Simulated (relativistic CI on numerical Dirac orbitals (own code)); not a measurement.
**Eu: one ion under different settings**

Aim: see what numerical and physical settings do to the SCF, the total energy and the lowest levels of Eu.

Program: relativistic CI on numerical Dirac orbitals (own code) version 3. Level of theory: Dirac-Coulomb-Breit CI, KLI orbitals optimised for each configuration, model QED (radiative potential, 1s self-energy scaled to tabulated hydrogen-like ionisation energies), numerical settings as typed. These are calculated values, not measurements, unless marked.

## 1. What is computed

| Property | Result |
| --- | --- |
| ion | Eu (Eu I) |
| nuclear charge | 63 |
| electrons | 63 |
| isotope | A = 153 |

## 2. Usual settings

Settings, as recorded:

```ini
atom Eu  Z=63  charge=0  electrons=63
nucleus A=153  rms_radius_fm=5.1115
hamiltonian dirac-coulomb  breit=on  qed=on  c_scale=1
orbitals kli  potential=per-configuration
slater_scale 1
correlation none
mixing on
grid step=0.0125 r_max=259.4
scf mixing=0.4 start=green max_iterations=150 tolerance=2e-08 node_fill=0.05
configurations
  [Xe] 4f7 6s2
end
```

Launch:

```console
> python run_levels.py task.json out
```

The settings of every run stand in task.json; they run in order.

Results of the run (chosen fields of its result record, rounded):

```text
{
  "status": "converged",
  "levels [i, E_cm, J2, conf, term, w_term, w_jj]": [
    [0, 0, 7, "4f7", "8S*", 0.9806, 0.3487],
    [1, 32816.064, 7, "4f7", "6P*", 0.8213, 0.3398],
    [2, 33197.578, 5, "4f7", "6P*", 0.8809, 0.4039],
    [3, 33585.576, 3, "4f7", "6P*", 0.9316, 0.3842],
    [4, 35568.288, 7, "4f7", "6I*", 0.9481, 0.3179],
    [5, 35826.322, 9, "4f7", "6I*", 0.9618, 0.3474],
    [6, 35990.592, 17, "4f7", "6I*", 0.9706, 0.3742],
    [7, 36045.559, 11, "4f7", "6I*", 0.973, 0.376],
    [8, 36184.26, 13, "4f7", "6I*", 0.9799, 0.4634],
    [9, 36192.197, 15, "4f7", "6I*", 0.9807, 0.4349],
    [10, 40475.588, 9, "4f7", "6D*", 0.9501, 0.3665],
    [11, 41015.039, 1, "4f7", "6D*", 0.991, 0.5056],
    [12, 41178.424, 7, "4f7", "6D*", 0.8554, 0.318],
    [13, 41205.398, 3, "4f7", "6D*", 0.9261, 0.4037],
    "... 16 more rows left out ..."
  ],
  "total_energy [Ha]": -10830.447053,
  "n_levels_all": 327,
  "overlap": 1.56582e-11,
  "scf_iterations": [55],
  "orbital_energies [Ha]": {"1s": -1774.14, "2s": -291.45, "2p1/2": -276.429, "2p3/2": -252.679, "3s": -64.4304, "3p1/2": -57.9675, "3p3/2": -53.1142, "3d3/2": -41.9681, "3d5/2": -40.9133, "4s": -13.0502, "4p1/2": -10.5524, "4p3/2": -9.49349, "4d3/2": -5.38517, "4d5/2": -5.19552, "5s": -1.94155, "5p1/2": -1.27348, "5p3/2": -1.13501, "6s": -0.442292, "4f5/2": -0.428737, "4f7/2": -0.406158},
  "configurations [conf, odd, states, E_av_Ha, breit_Ha, qed_Ha]": [
    ["4f7", 1, 3432, -10846.43139, 9.819, 6.578]
  ],
  "scf_steps of the first configuration [iteration, E_Ha, residual, outer_eigenvalue_Ha]": [
    [1, -10843.0041, 0.992, -0.193],
    [1, "-", "-", "4f5/2 not found"],
    [3, -10844.96192, 0.688, -0.1819],
    [4, -10845.80223, 0.6, -0.1745],
    [5, -10846.23774, 0.279, -0.2141],
    [6, -10846.23715, 0.28, -0.2138],
    [7, -10846.36204, 0.154, -0.3068],
    [8, -10846.35002, 0.173, -0.2917],
    [9, -10846.36117, 0.164, -0.308],
    [10, -10846.37415, 0.15, -0.3135],
    ["...", "...", "...", "..."],
    [46, -10846.43142, 8.82e-05, -0.4422],
    [47, -10846.43139, 7.66e-05, -0.4423],
    [48, -10846.4314, 1.37e-05, -0.4423],
    [49, -10846.43139, 1.14e-05, -0.4423],
    [50, -10846.43139, 2.43e-06, -0.4423],
    [51, -10846.43139, 1.6e-06, -0.4423],
    [52, -10846.43139, 4.19e-07, -0.4423],
    [53, -10846.43139, 2.4e-07, -0.4423],
    [54, -10846.43139, 2.03e-08, -0.4423],
    [55, -10846.43139, 7.11e-09, -0.4423]
  ]
}
```


## 3. Potential mixing 0.7

Changes to the settings of step 2:

```diff
@@ -8,3 +8,3 @@
 grid step=0.0125 r_max=259.4
-scf mixing=0.4 start=green max_iterations=150 tolerance=2e-08 node_fill=0.05
+scf mixing=0.7 start=green max_iterations=150 tolerance=2e-08 node_fill=0.05
 configurations
```

Results of the run:

```text
{
  "status": "converged",
  "levels [i, E_cm, J2, conf, term, w_term]": [
    [0, 0, 7, "4f7", "8S*", 0.9806],
    [1, 32816.064, 7, "4f7", "6P*", 0.8213],
    [2, 33197.578, 5, "4f7", "6P*", 0.8809],
    [3, 33585.576, 3, "4f7", "6P*", 0.9316],
    [4, 35568.288, 7, "4f7", "6I*", 0.9481],
    [5, 35826.322, 9, "4f7", "6I*", 0.9618],
    [6, 35990.592, 17, "4f7", "6I*", 0.9706],
    [7, 36045.559, 11, "4f7", "6I*", 0.973],
    "... 22 more rows left out ..."
  ],
  "total_energy [Ha]": -10830.447053,
  "n_levels_all": 327,
  "overlap": 1.56599e-11,
  "scf_iterations": [33],
  "orbital_energies [Ha]": {"1s": -1774.14, "2s": -291.45, "2p1/2": -276.429, "2p3/2": -252.679, "3s": -64.4304, "3p1/2": -57.9675, "3p3/2": -53.1142, "3d3/2": -41.9681, "3d5/2": -40.9133, "4s": -13.0502, "4p1/2": -10.5524, "4p3/2": -9.49349, "4d3/2": -5.38517, "4d5/2": -5.19552, "5s": -1.94155, "5p1/2": -1.27348, "5p3/2": -1.13501, "6s": -0.442292, "4f5/2": -0.428737, "4f7/2": -0.406158},
  "configurations [conf, odd, states, E_av_Ha, breit_Ha, qed_Ha]": [
    ["4f7", 1, 3432, -10846.43139, 9.819, 6.578]
  ],
  "scf_steps of the first configuration [iteration, E_Ha, residual, outer_eigenvalue_Ha]": [
    [1, -10843.0041, 0.992, -0.193],
    [2, -10821.28488, 2.75, -0.1602],
    [3, -10846.25288, 0.143, -0.2953],
    [4, -10846.30654, 0.169, -0.3004],
    [5, -10824.90123, 2.15, -0.338],
    [6, -10846.2742, 0.518, -0.3784],
    [7, -10846.41504, 0.297, -0.3456],
    [8, -10846.35752, 0.431, -0.3965],
    [9, -10846.39703, 0.321, -0.1495],
    [10, -10846.05277, 0.768, -0.6264],
    ["...", "...", "...", "..."],
    [24, -10846.4313, 0.000456, -0.4423],
    [25, -10846.43123, 0.00074, -0.4423],
    [26, -10846.43134, 0.000295, -0.4422],
    [27, -10846.43138, 6.14e-05, -0.4423],
    [28, -10846.4314, 3.76e-05, -0.4423],
    [29, -10846.43139, 1.4e-05, -0.4423],
    [30, -10846.43139, 1.79e-06, -0.4423],
    [31, -10846.43139, 1.22e-07, -0.4423],
    [32, -10846.43139, 1.24e-07, -0.4423],
    [33, -10846.43139, 3.79e-09, -0.4423]
  ]
}
```

It took 0.21 s on 1 thread of Intel Xeon 6975P-C, shared host.

## 4. QED terms off

Settings, as recorded:

```ini
atom Eu  Z=63  charge=0  electrons=63
nucleus A=153  rms_radius_fm=5.1115
hamiltonian dirac-coulomb  breit=on  qed=off  c_scale=1
orbitals kli  potential=per-configuration
slater_scale 1
correlation none
mixing on
grid step=0.0125 r_max=259.4
scf mixing=0.4 start=green max_iterations=150 tolerance=2e-08 node_fill=0.05
configurations
  [Xe] 4f7 6s2
end
```

Results of the run:

```text
{
  "status": "converged",
  "levels [i, E_cm, J2, conf, term, w_term]": [
    [0, 0, 7, "4f7", "8S*", 0.9808],
    [1, 32824.923, 7, "4f7", "6P*", 0.8226],
    [2, 33202.691, 5, "4f7", "6P*", 0.8818],
    [3, 33587.238, 3, "4f7", "6P*", 0.9321],
    [4, 35572.721, 7, "4f7", "6I*", 0.9485],
    [5, 35828.229, 9, "4f7", "6I*", 0.9621],
    [6, 35991.128, 17, "4f7", "6I*", 0.9709],
    [7, 36045.42, 11, "4f7", "6I*", 0.9732],
    "... 22 more rows left out ..."
  ],
  "total_energy [Ha]": -10837.024541,
  "n_levels_all": 327,
  "overlap": 1.56582e-11,
  "scf_iterations": [55],
  "orbital_energies [Ha]": {"1s": -1774.14, "2s": -291.45, "2p1/2": -276.429, "2p3/2": -252.679, "3s": -64.4304, "3p1/2": -57.9675, "3p3/2": -53.1142, "3d3/2": -41.9681, "3d5/2": -40.9133, "4s": -13.0502, "4p1/2": -10.5524, "4p3/2": -9.49349, "4d3/2": -5.38517, "4d5/2": -5.19552, "5s": -1.94155, "5p1/2": -1.27348, "5p3/2": -1.13501, "6s": -0.442292, "4f5/2": -0.428737, "4f7/2": -0.406158},
  "configurations [conf, odd, states, E_av_Ha, breit_Ha, qed_Ha]": [
    ["4f7", 1, 3432, -10846.43139, 9.819, 0]
  ],
  "scf_steps of the first configuration [iteration, E_Ha, residual, outer_eigenvalue_Ha]": [
    [1, -10843.0041, 0.992, -0.193],
    [1, "-", "-", "4f5/2 not found"],
    [3, -10844.96192, 0.688, -0.1819],
    [4, -10845.80223, 0.6, -0.1745],
    [5, -10846.23774, 0.279, -0.2141],
    [6, -10846.23715, 0.28, -0.2138],
    [7, -10846.36204, 0.154, -0.3068],
    [8, -10846.35002, 0.173, -0.2917],
    [9, -10846.36117, 0.164, -0.308],
    [10, -10846.37415, 0.15, -0.3135],
    ["...", "...", "...", "..."],
    [46, -10846.43142, 8.82e-05, -0.4422],
    [47, -10846.43139, 7.66e-05, -0.4423],
    [48, -10846.4314, 1.37e-05, -0.4423],
    [49, -10846.43139, 1.14e-05, -0.4423],
    [50, -10846.43139, 2.43e-06, -0.4423],
    [51, -10846.43139, 1.6e-06, -0.4423],
    [52, -10846.43139, 4.19e-07, -0.4423],
    [53, -10846.43139, 2.4e-07, -0.4423],
    [54, -10846.43139, 2.03e-08, -0.4423],
    [55, -10846.43139, 7.11e-09, -0.4423]
  ]
}
```


## 5. Iteration limit 30, speed-of-light factor 10

Settings, as recorded:

```ini
atom Eu  Z=63  charge=0  electrons=63
nucleus A=153  rms_radius_fm=5.1115
hamiltonian dirac-coulomb  breit=on  qed=on  c_scale=10
orbitals kli  potential=per-configuration
slater_scale 1
correlation none
mixing on
grid step=0.0125 r_max=259.4
scf mixing=0.4 start=green max_iterations=30 tolerance=2e-08 node_fill=0.05
configurations
  [Xe] 4f7 6s2
end
```

Results of the run:

```text
{
  "status": "converged",
  "levels [i, E_cm, J2, conf, term, w_term]": [
    [0, 0, 7, "4f7", "8S*", 1],
    [1, 36412.293, 3, "4f7", "6P*", 1],
    [2, 36412.347, 7, "4f7", "6P*", 1],
    [3, 36412.417, 5, "4f7", "6P*", 1],
    [4, 38991.782, 17, "4f7", "6I*", 1],
    [5, 38992.022, 15, "4f7", "6I*", 1],
    [6, 38992.223, 13, "4f7", "6I*", 1],
    [7, 38992.388, 11, "4f7", "6I*", 1],
    "... 22 more rows left out ..."
  ],
  "total_energy [Ha]": -10423.439199,
  "n_levels_all": 327,
  "overlap": 2.08488e-11,
  "scf_iterations": [12],
  "orbital_energies [Ha]": {"1s": -1673.53, "2s": -265.435, "2p1/2": -252.245, "2p3/2": -252.037, "3s": -58.1942, "3p1/2": -52.3744, "3p3/2": -52.3324, "3d3/2": -41.5118, "3d5/2": -41.5013, "4s": -11.3802, "4p1/2": -9.11942, "4p3/2": -9.11035, "4d3/2": -5.09509, "4d5/2": -5.09321, "5s": -1.46737, "5p1/2": -0.876241, "5p3/2": -0.875083, "6s": -0.170093, "4f5/2": -0.269771, "4f7/2": -0.269521},
  "configurations [conf, odd, states, E_av_Ha, breit_Ha, qed_Ha]": [
    ["4f7", 1, 3432, -10426.62669, 0.09258, 3.536]
  ],
  "scf_steps of the first configuration [iteration, E_Ha, residual, outer_eigenvalue_Ha]": [
    [1, -10425.6788, 0.546, -0.17],
    [2, -10426.42288, 0.274, -0.1635],
    [3, -10426.58692, 0.149, -0.1679],
    [4, -10426.62584, 0.0111, -0.1701],
    [5, -10426.6273, 0.00531, -0.1703],
    [6, -10426.62665, 0.000251, -0.1701],
    [7, -10426.62675, 0.00051, -0.1701],
    [8, -10426.62669, 6.69e-05, -0.1701],
    [9, -10426.62669, 7.21e-06, -0.1701],
    [10, -10426.62669, 2.06e-07, -0.1701],
    [11, -10426.62669, 6.49e-08, -0.1701],
    [12, -10426.62669, 2.34e-09, -0.1701]
  ]
}
```

Run time: 0.14 s. Hardware: 1 thread of Intel Xeon 6975P-C, shared host.

A changed speed of light describes a fictitious ion. The QED potentials keep the true α.

(Part 1 of 2 ends here.)
